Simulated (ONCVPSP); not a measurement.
# An ONCV potential for lanthanum, from input to tests

Task: generate the file, and judge it by its errors in other configurations, its logarithmic derivatives, its ghosts and its cutoff.

Method: ONCVPSP 4.0.1.1 (patched build), PBE, scalar-relativistic.

## (1) The design

The settings as typed:

* element: lanthanum (La, Z = 57)
* type: optimised norm-conserving Vanderbilt (ONCV)
* frozen core: [Kr]
* valence charge: 21
* reference configuration: 4d10 5s2 5p6 5d1 (charge +2)
* partial waves: 5s: rc 2.60 bohr, ncon 4, nbas 8, qcut 5.6 1/bohr, 2 projectors, debl 3.6 Ha; 5p: rc 2.75 bohr, ncon 4, nbas 8, qcut 5.7 1/bohr, 2 projectors, debl 3.7 Ha; 4d+5d: rc 1.40 bohr, ncon 4, nbas 8, qcut 12.7 1/bohr, 2 projectors; f scattering state at 0.09 Ha: rc 2.60 bohr, ncon 3, nbas 7, qcut 4.4 1/bohr, 1 projector
* local potential: polynomial inside 1.00 bohr (lpopt 5, dvloc0 3 Ha)
* core correction: polynomial model core, fcfact 0.55

The nodes and maxima of the atom's own shells, from an earlier all-electron run, set the scale for the radii.

All-electron outer shells of the reference configuration (PBE, scalar-relativistic, ld1.x):

```
shell  level (eV)  outermost node (bohr)  outermost maximum (bohr)
   5s      -51.52                   0.77                      1.41
   5p      -34.92                   0.83                      1.58
   4f      -16.97                      –                      0.75
   5d      -14.70                   0.95                      2.13
   6s      -13.52                   1.84                      3.43
   6p       -9.95                   2.13                      4.13
```

## (2) Generation

La.dat

```
# ATOM AND REFERENCE CONFIGURATION
# atsym  z   nc   nv     iexc    psfile
  La 57.00    8    4        4      upf
#
#   n    l    f
    1    0    2.00
    2    0    2.00
    2    1    6.00
    3    0    2.00
    3    1    6.00
    3    2   10.00
    4    0    2.00
    4    1    6.00
    4    2   10.00
    5    0    2.00
    5    1    6.00
    5    2    1.00
#
# PSEUDOPOTENTIAL AND OPTIMIZATION
# lmax
    3
#
#   l,   rc,      ep,       ncon, nbas, qcut
    0    2.60    0.00    4    8    5.60
    1    2.75    0.00    4    8    5.70
    2    1.40    0.00    4    8   12.70
    3    2.60    0.09    3    7    4.40
#
# LOCAL POTENTIAL
# lloc, lpopt,  rc(5),   dvloc0
    4    5    1.00    3.00
#
# VANDERBILT-KLEINMAN-BYLANDER PROJECTORs
# l, nproj, debl
    0    2    3.60
    1    2    3.70
    2    2    1.70
    3    1    1.90
#
# MODEL CORE CHARGE
# icmod, fcfact, rcfact
    1    0.55    0.00
#
# LOG DERIVATIVE ANALYSIS
# epsh1, epsh2, depsh
   -6.00    5.00    0.04
#
# OUTPUT GRID
# rlmax, drl
    6.00    0.01
#
# TEST CONFIGURATIONS
# ncnf
    4
# nvcnf
#   n    l    f
    5
    4    2   10.00
    5    0    2.00
    5    1    6.00
    5    2    1.00
    6    0    2.00
#
    5
    4    2   10.00
    5    0    2.00
    5    1    6.00
    5    2    1.00
    6    0    1.00
#
    4
    4    2   10.00
    5    0    2.00
    5    1    6.00
    5    2    0.00
#
    5
    4    2   10.00
    5    0    2.00
    5    1    5.00
    5    2    1.00
    6    0    2.00
#
```

On the command line:

```sh
$ oncvpsp.x < La.dat > La.out
```

What the program wrote to La.out (without the consistency checks and plot data):

```text
ONCVPSP  (Optimized Norm-Conservinng Vanderbilt PSeudopotential)
scalar-relativistic version 4.0.1.1, modified

#   n    l    f        energy (Ha)
    1    0    2.00    -1.4246023E+03
    2    0    2.00    -2.2717599E+02
    2    1    6.00    -2.0364930E+02
    3    0    2.00    -4.8959114E+01
    3    1    6.00    -4.1447534E+01
    3    2   10.00    -3.0658918E+01
    4    0    2.00    -1.0260304E+01
    4    1    6.00    -7.8177160E+00
    4    2   10.00    -4.2837668E+00
    5    0    2.00    -1.8934071E+00
    5    1    6.00    -1.2832043E+00
    5    2    1.00    -5.4013122E-01

Reference configufation results
  iterations    22
  all-electron total energy (Ha)   -8.49266590D+03

Begin loop to  construct optimized pseudo wave functions
and semi-local pseudopoentials for all angular momenta

WARNING wellstate: moderately localized bound state found for n= 6 l=  0
WARNING scattering state with energy  0.05000000
WARNING will be used for the first projector

   Wellstate for l =  0  n =  7
     eigenvalue =   0.0500
     asymptotic potential =   0.5500
     half-point radius =  6.0007

Calculating optimized projector #   1

 for l=   0

    Fraction of norm inside rc  0.965906
    Optimizing pswf for qcut=   5.60 a_B^-1,  ecut=  15.66 Ha
    Residual kinetic energy error=  3.44D-08 Ha

    Energy error per electron        Cutoff
         Ha          eV             Ha
         0.01000     0.27211        6.51
         0.00100     0.02721        9.03
         0.00010     0.00272       10.94
         0.00001     0.00027       12.60

Calculating optimized projector #   2

 for l=   0

    Fraction of norm inside rc  0.124097
    Optimizing pswf for qcut=   5.60 a_B^-1,  ecut=  15.66 Ha
    Residual kinetic energy error=  2.08D-07 Ha

    Energy error per electron        Cutoff
         Ha          eV             Ha
         0.01000     0.27211        6.29
         0.00100     0.02721        9.29
         0.00010     0.00272       11.48
         0.00001     0.00027       13.19

WARNING wellstate: moderately localized bound state found for n= 6 l=  1
WARNING scattering state with energy  0.05000000
WARNING will be used for the first projector

   Wellstate for l =  1  n =  7
     eigenvalue =   0.0500
     asymptotic potential =   0.5500
     half-point radius =  7.5767

Calculating optimized projector #   1

 for l=   1

    Fraction of norm inside rc  0.929692
    Optimizing pswf for qcut=   5.70 a_B^-1,  ecut=  16.23 Ha
    Residual kinetic energy error=  1.52D-08 Ha

    Energy error per electron        Cutoff
         Ha          eV             Ha
         0.01000     0.27211        3.60
         0.00100     0.02721        5.83
         0.00010     0.00272       10.14
         0.00001     0.00027       12.18

Calculating optimized projector #   2

 for l=   1

    Fraction of norm inside rc  0.094167
    Optimizing pswf for qcut=   5.70 a_B^-1,  ecut=  16.23 Ha
    Residual kinetic energy error=  9.97D-08 Ha

    Energy error per electron        Cutoff
         Ha          eV             Ha
         0.01000     0.27211        3.35
         0.00100     0.02721        5.85
         0.00010     0.00272       10.67
         0.00001     0.00027       12.96

Calculating optimized projector #   1

 for l=   2

    Fraction of norm inside rc  0.968830
    Optimizing pswf for qcut=  12.69 a_B^-1,  ecut=  80.58 Ha
    Residual kinetic energy error=  7.73D-08 Ha

    Energy error per electron        Cutoff
         Ha          eV             Ha
         0.01000     0.27211       48.02
         0.00100     0.02721       56.94
         0.00010     0.00272       64.57
         0.00001     0.00027       70.53

Calculating optimized projector #   2

 for l=   2

    Fraction of norm inside rc  0.073017
    Optimizing pswf for qcut=  12.69 a_B^-1,  ecut=  80.58 Ha
    Residual kinetic energy error=  9.39D-08 Ha

    Energy error per electron        Cutoff
         Ha          eV             Ha
         0.01000     0.27211       41.04
         0.00100     0.02721       52.55
         0.00010     0.00272       61.96
         0.00001     0.00027       69.32

WARNING wellstate: localized bound state found for n= 4 l= 3
WARNING this state with energy -0.62356236
WARNING will be used for the first projector

Calculating optimized projector #   1

 for l=   3

    Fraction of norm inside rc  0.965644
    Optimizing pswf for qcut=   4.39 a_B^-1,  ecut=   9.65 Ha
    Residual kinetic energy error=  2.74D-02 Ha

    Energy error per electron        Cutoff
         Ha          eV             Ha
         0.01000     0.27211       17.99
         0.00100     0.02721       42.32
         0.00010     0.00272       87.36

Construct Vanderbilt / Kleinmman-Bylander projectors

B matrix Hermiticity error, ll=   0
   1   2   -1.4397E-04

  Orthonormal projector coefficients  1.1895E+01  9.4613E-01

B matrix Hermiticity error, ll=   1
   1   2   -7.8487E-05

  Orthonormal projector coefficients  8.5048E+00  6.2836E-01

B matrix Hermiticity error, ll=   2
   1   2    6.5087E-04

  Orthonormal projector coefficients -3.7296E+00 -1.1293E+00

Model core correction analysis
  based on d2Exc/dn_idn_j

d2excae - all-electron derivatives

   -3.061264D-02   -7.127699D-03   -4.463903D-03   -1.544387D-03
   -7.127526D-03   -2.637068D-02   -2.296815D-02   -1.123871D-02
   -4.463806D-03   -2.296381D-02   -2.268123D-02   -1.432985D-02
   -1.544242D-03   -1.120917D-02   -1.428521D-02   -1.405865D-02

d2excps - pseudofunction derivatives with no core correction

   -4.740106D-02   -1.221536D-02   -6.986176D-03   -2.546173D-03
   -1.221539D-02   -2.429764D-02   -2.205624D-02   -1.094495D-02
   -6.986175D-03   -2.205189D-02   -2.212169D-02   -1.403864D-02
   -2.546100D-03   -1.091540D-02   -1.399398D-02   -1.432675D-02

rms 2nd derivative error    4.710632E-03

Polynomial model core charge

d2excps - pseudofunction derivatives with core correction

   -3.082759D-02   -9.623921D-03   -5.829550D-03   -1.637220D-03
   -9.623845D-03   -2.304530D-02   -2.128728D-02   -1.084877D-02
   -5.829489D-03   -2.128287D-02   -2.164695D-02   -1.402081D-02
   -1.637074D-03   -1.081915D-02   -1.397607D-02   -1.426568D-02

rms 2nd derivative error    1.469973E-03

Pseudoatom total energy -185.732390

Diagnostic tests using Vanderbilt-Kleinman-Bylander pseudopotentials
  1 or more projectors used as specified by nproj input data

   l    rcore       rmatch      e in        delta e   norm test  slope test

   0   2.6124051   2.6917234  -1.8934071   0.0000006   1.0001048   1.0000983
   0   2.6124051   2.6917234   0.0500000   0.0000067   1.0001011   1.0001011

   1   2.7569085   2.8406142  -1.2832043  -0.0000005   1.0000490   1.0000499
   1   2.7569085   2.8406142   0.0500000   0.0000078   1.0000221   1.0000221

   2   1.4023310   1.4449088  -4.2837668  -0.0000163   1.0003271   1.0003347
   2   1.4023310   1.4449088  -0.5401312   0.0000281   1.0000919   1.0000808

   3   2.6124051   2.6917234  -0.6235624  -0.0002489   0.9984829   0.9981566

 Testing for bound ghosts
   n   l    E NL Schr. Eq   E Basis Diag.   E Cutoff

       0                       -7.478035     38.83  WARNING - GHOST(-)
   1   0       -1.893406       -1.893396     38.83

   2   1       -1.283205       -1.283192     40.07

   3   2       -4.283783       -4.283782    176.58
   4   2       -0.540103       -0.468269    176.58

   4   3       -0.623811       -0.620589     31.85

 Testing for highly-localized positive-energy ghosts
       l    <radius>/rc     E Basis Diag.   E Cutoff

       1        0.192074       -0.282870     40.07  WARNING - GHOST(+)

Test configuration 0

   n   l     f        eae           eps        diff
   1   0  2.0000-1424.60227329
   2   0  2.0000 -227.17598930
   2   1  6.0000 -203.64930187
   3   0  2.0000  -48.95911438
   3   1  6.0000  -41.44753351
   3   2 10.0000  -30.65891751
   4   0  2.0000  -10.26030449
   4   1  6.0000   -7.81771601
   4   2 10.0000   -4.28376684   -4.28378310   -1.63D-05
   5   0  2.0000   -1.89340706   -1.89340643    6.35D-07
   5   1  6.0000   -1.28320432   -1.28320481   -4.86D-07
   5   2  1.0000   -0.54013122   -0.54010308    2.81D-05

    Total energies and differences
      AE_ref= -8.49266590D+03  AE_tst= -8.49266590D+03  dif=  0.00D+00
      PS_ref= -1.85732390D+02  PS_tst= -1.85732390D+02  dif=  1.71D-13
      PSP excitation error= -1.71D-13

Test configuration 1

   n   l     f        eae           eps        diff
   1   0  2.0000-1424.13117956
   2   0  2.0000 -226.70673945
   2   1  6.0000 -203.17998646
   3   0  2.0000  -48.48997445
   3   1  6.0000  -40.97839441
   3   2 10.0000  -30.18982646
   4   0  2.0000   -9.79216496
   4   1  6.0000   -7.34978495
   4   2 10.0000   -3.81635258   -3.81543709    9.15D-04
   5   0  2.0000   -1.43043826   -1.42989663    5.42D-04
   5   1  6.0000   -0.82320022   -0.82311257    8.76D-05
   5   2  1.0000   -0.11356961   -0.11361693   -4.73D-05
   6   0  2.0000   -0.13522399   -0.13520982    1.42D-05

    Total energies and differences
      AE_ref= -8.49266590D+03  AE_tst= -8.49328529D+03  dif= -6.19D-01
      PS_ref= -1.85732390D+02  PS_tst= -1.86351876D+02  dif= -6.19D-01
      PSP excitation error=  9.66D-05

Test configuration 2

   n   l     f        eae           eps        diff
   1   0  2.0000-1424.34753378
   2   0  2.0000 -226.92230502
   2   1  6.0000 -203.39558312
   3   0  2.0000  -48.70554481
   3   1  6.0000  -41.19396476
   3   2 10.0000  -30.40536611
   4   0  2.0000  -10.00745267
   4   1  6.0000   -7.56500342
   4   2 10.0000   -4.03138876   -4.03080673    5.82D-04
   5   0  2.0000   -1.64426872   -1.64394437    3.24D-04
   5   1  6.0000   -1.03637706   -1.03633266    4.44D-05
   5   2  1.0000   -0.31269927   -0.31271755   -1.83D-05
   6   0  1.0000   -0.30662357   -0.30661987    3.70D-06

    Total energies and differences
      AE_ref= -8.49266590D+03  AE_tst= -8.49306604D+03  dif= -4.00D-01
      PS_ref= -1.85732390D+02  PS_tst= -1.86132601D+02  dif= -4.00D-01
      PSP excitation error=  7.05D-05

Test configuration 3

   n   l     f        eae           eps        diff
   1   0  2.0000-1424.99408185
   2   0  2.0000 -227.57172634
   2   1  6.0000 -204.04483573
   3   0  2.0000  -49.35267904
   3   1  6.0000  -41.84109470
   3   2 10.0000  -31.05301443
   4   0  2.0000  -10.64986060
   4   1  6.0000   -8.20691037
   4   2 10.0000   -4.67240672   -4.67201383    3.93D-04
   5   0  2.0000   -2.26616219   -2.26554138    6.21D-04
   5   1  6.0000   -1.64429282   -1.64382877    4.64D-04

    Total energies and differences
      AE_ref= -8.49266590D+03  AE_tst= -8.49196951D+03  dif=  6.96D-01
      PS_ref= -1.85732390D+02  PS_tst= -1.85036090D+02  dif=  6.96D-01
      PSP excitation error=  8.51D-05

Test configuration 4

   n   l     f        eae           eps        diff
   1   0  2.0000-1424.55188824
   2   0  2.0000 -227.12127604
   2   1  6.0000 -203.59520957
   3   0  2.0000  -48.90146994
   3   1  6.0000  -41.38995627
   3   2 10.0000  -30.60145051
   4   0  2.0000  -10.19785084
   4   1  6.0000   -7.75481186
   4   2 10.0000   -4.21951914   -4.21643741    3.08D-03
   5   0  2.0000   -1.79391790   -1.79596743   -2.05D-03
   5   1  5.0000   -1.16954389   -1.17143869   -1.89D-03
   5   2  1.0000   -0.40090068   -0.40073150    1.69D-04
   6   0  2.0000   -0.35482664   -0.35486319   -3.65D-05

    Total energies and differences
      AE_ref= -8.49266590D+03  AE_tst= -8.49229409D+03  dif=  3.72D-01
      PS_ref= -1.85732390D+02  PS_tst= -1.85359376D+02  dif=  3.73D-01
      PSP excitation error= -1.21D-03
```

Run time: 6.9 s. Hardware: 1 thread of Neoverse-N1, shared host.

The projector energies used in the s channel were -1.893, 0.050 Ha; the program set a typed value aside. The projector energies used in the p channel were -1.283, 0.050 Ha; the program set a typed value aside. The projector energies used in the f channel were -0.624 Ha; the program set a typed value aside.

All-electron and pseudo partial waves u(r) = r·R(r), from the program's wave files:

```csv
r (bohr),5s AE,5s PS,4d AE,4d PS
0.138,0.1022,0.0735,-0.6748,0.0463
0.275,0.2076,0.1543,-0.2758,0.3020
0.413,-0.3595,0.2488,0.6239,0.7450
0.550,-0.5050,0.3564,1.1490,1.1406
0.688,-0.2427,0.4744,1.2680,1.2971
0.825,0.1530,0.5930,1.1542,1.2027
0.963,0.5107,0.7031,0.9521,0.9805
1.100,0.7604,0.7922,0.7438,0.7514
1.238,0.9022,0.8532,0.5603,0.5608
1.375,0.9536,0.8801,0.4135,0.4134
1.513,0.9402,0.8730,0.2996,0.2995
1.650,0.8847,0.8358,0.2150,0.2149
1.788,0.8045,0.7746,0.1524,0.1524
1.925,0.7140,0.6985,0.1076,0.1075
2.062,0.6217,0.6150,0.0755,0.0754
2.200,0.5326,0.5304,0.0526,0.0525
2.338,0.4507,0.4502,0.0365,0.0365
2.475,0.3781,0.3781,0.0253,0.0253
2.613,0.3143,0.3143,0.0174,0.0174
2.750,0.2598,0.2598,0.0120,0.0120
2.888,0.2133,0.2133,0.0083,0.0083
3.025,0.1745,0.1745,0.0057,0.0057
3.162,0.1422,0.1422,0.0039,0.0039
3.300,0.1153,0.1153,0.0027,0.0027
3.438,0.0932,0.0932,0.0018,0.0018
3.575,0.0752,0.0752,0.0013,0.0013
```

Densities times 4π (e/bohr³); a dash where the program caps the true core:

```csv
r (bohr),pseudo valence,true core,model core
0.138,1.781,–,112.2
0.413,34.17,152.9,86.51
0.688,38.04,33.42,33.34
0.963,13.41,5.914,5.914
1.238,5.19,0.7297,0.7297
1.513,2.97,0.08022,0.08022
1.788,1.813,0.008442,0.008442
2.062,1.028,0.000883,0.000883
2.338,0.5386,9.054e-05,9.054e-05
2.613,0.2724,9.358e-06,9.358e-06
2.888,0.1373,9.47e-07,9.47e-07
3.162,0.07044,1e-07,1e-07
3.438,0.03685,0,0
```

## (3) Transferability, from the output's test configurations

Excitation and ionisation energies from 4d10 5s2 5p6 5d1, with the error of the potential.

| valence configuration | charge | ΔE all-electron (eV) | error AE − PS (meV) |
| --- | --- | --- | --- |
| 4d10 5s2 5p6 5d1 6s2 | 0 | -16.854 | +2.6 |
| 4d10 5s2 5p6 5d1 6s1 | +1 | -10.888 | +1.9 |
| 4d10 5s2 5p6 5d0 | +3 | 18.950 | +2.3 |
| 4d10 5s2 5p5 5d1 6s2 | +1 | 10.117 | -33 |

## (4) Logarithmic derivatives

Taken from the files of the generation run. The phase is arctan(r·R′/R) of the radial function R, unwrapped, with energies in Ha. A pole is an energy at which the radial function vanishes at the test radius. The pseudo phase is shifted by a multiple of π to meet the all-electron one at the reference energy. Levels narrower than the energy grid can be missing from the poles. The last column is the largest difference on the grid between −0.5 and +0.5 Ha.

| channel | radius (bohr) | reference (Ha) | poles AE | poles PS | window around the reference with phases within 0.05 rad (Ha) | largest difference near zero (rad) |
| --- | --- | --- | --- | --- | --- | --- |
| s | 2.64 | -1.89 | -1.75, 1.99 | -1.75, 1.96 | below 3.3 | 0.000 |
| p | 2.79 | -1.28 | -1.09, 2.21 | -1.09, -0.28, 2.22 | below -0.3 | 3.141 |
| d | 1.42 | -0.54 | -3.92 | -3.92 | the whole range | 0.000 |
| f | 2.64 | -0.62 | -0.56, 1.69 | -0.56, 2.73 | -0.7 to -0.5 | 1.466 |

Phases (rad) along the scan:

```
E (Ha)    p AE     p PS    f AE    f PS
 -5.96   1.443    1.443   1.445   1.443
 -5.40   1.434    1.434   1.438   1.435
 -4.84   1.423    1.423   1.429   1.425
 -4.28   1.409    1.409   1.418   1.414
 -3.72   1.389    1.389   1.404   1.400
 -3.16   1.361    1.361   1.386   1.382
 -2.60   1.312    1.312   1.361   1.357
 -2.04   1.193    1.193   1.323   1.320
 -1.48  -0.245   -0.246   1.253   1.257
 -0.92  -1.677   -1.678   1.011   1.048
 -0.36  -1.960   -1.962  -1.921  -1.843
  0.20  -3.100   -6.241  -3.073  -2.208
  0.76  -4.360   -7.500  -4.376  -3.127
  1.32  -4.582   -7.722  -4.627  -4.128
  1.88  -4.674   -7.814  -4.749  -4.448
  2.44  -4.737   -7.878  -4.884  -4.610
  3.00  -4.803   -7.944  -5.351  -5.089
  3.56  -4.915   -8.059  -7.383  -7.643
  4.12  -5.396   -8.625  -7.689  -7.742
  4.68  -7.389  -10.609  -7.780  -7.785
```

## (5) Plane-wave cutoff and ghosts

From the same output: the cutoffs (Ha) at which the residual kinetic energy of the hardest occupied pseudo-wave falls to 1 and 0.1 mHa per electron are 57 Ha and 65 Ha.

The program's own ghost test: GHOST(-) flagged for s at -203.5 eV; GHOST(+) flagged for p at -7.7 eV.

Cutoff (Ha) at which the first wave of each channel reaches a given error (Ha per electron):

```
  error     s     p     d     f
1.0e-02   6.5   3.6  48.0  18.0
3.2e-03   7.9   4.2  52.8  31.3
1.0e-03   9.0   5.8  56.9  42.3
3.2e-04  10.1   8.6  61.1  59.2
1.0e-04  10.9  10.1  64.6  87.4
```

## (6) What came out

```
                                                quantity                                                   value
  cutoffs for 1 and 0.1 mHa per electron, occupied waves                                         57 Ha and 65 Ha
                                            bound ghosts                                         s at -203.49 eV
                                          GHOST(+) flags                                              p at -8 eV
                            largest test error (AE − PS)                       -33 meV, for 4d10 5s2 5p5 5d1 6s2
largest phase difference near zero energy, channels read                                               3.141 rad
 rms error of d²Exc/dn², without and with the model core                                       4.71 and 1.47 mHa
                 projector energies reset by the program  s: -1.893, 0.050 Ha; p: -1.283, 0.050 Ha; f: -0.624 Ha
```

**Reading.** It has a bound ghost (s), a state that the atom doesn't have, and that rules the file out. The worst unpolarised test, 4d10 5s2 5p5 5d1 6s2, is off by 33 meV on 10.1 eV; by total energies transferability rates as fair. By its cutoff, 57 Ha for the looser tolerance, it is hard. Near zero energy the largest phase difference among the channels read is 3.14 rad, in the p channel. A step near π is an extra or missing state, not a misfit of shape. The pseudo curves have a pole with no partner nearby in the atom's: p at -0.28 Ha. The program also flags highly localised states, GHOST(+) (p).
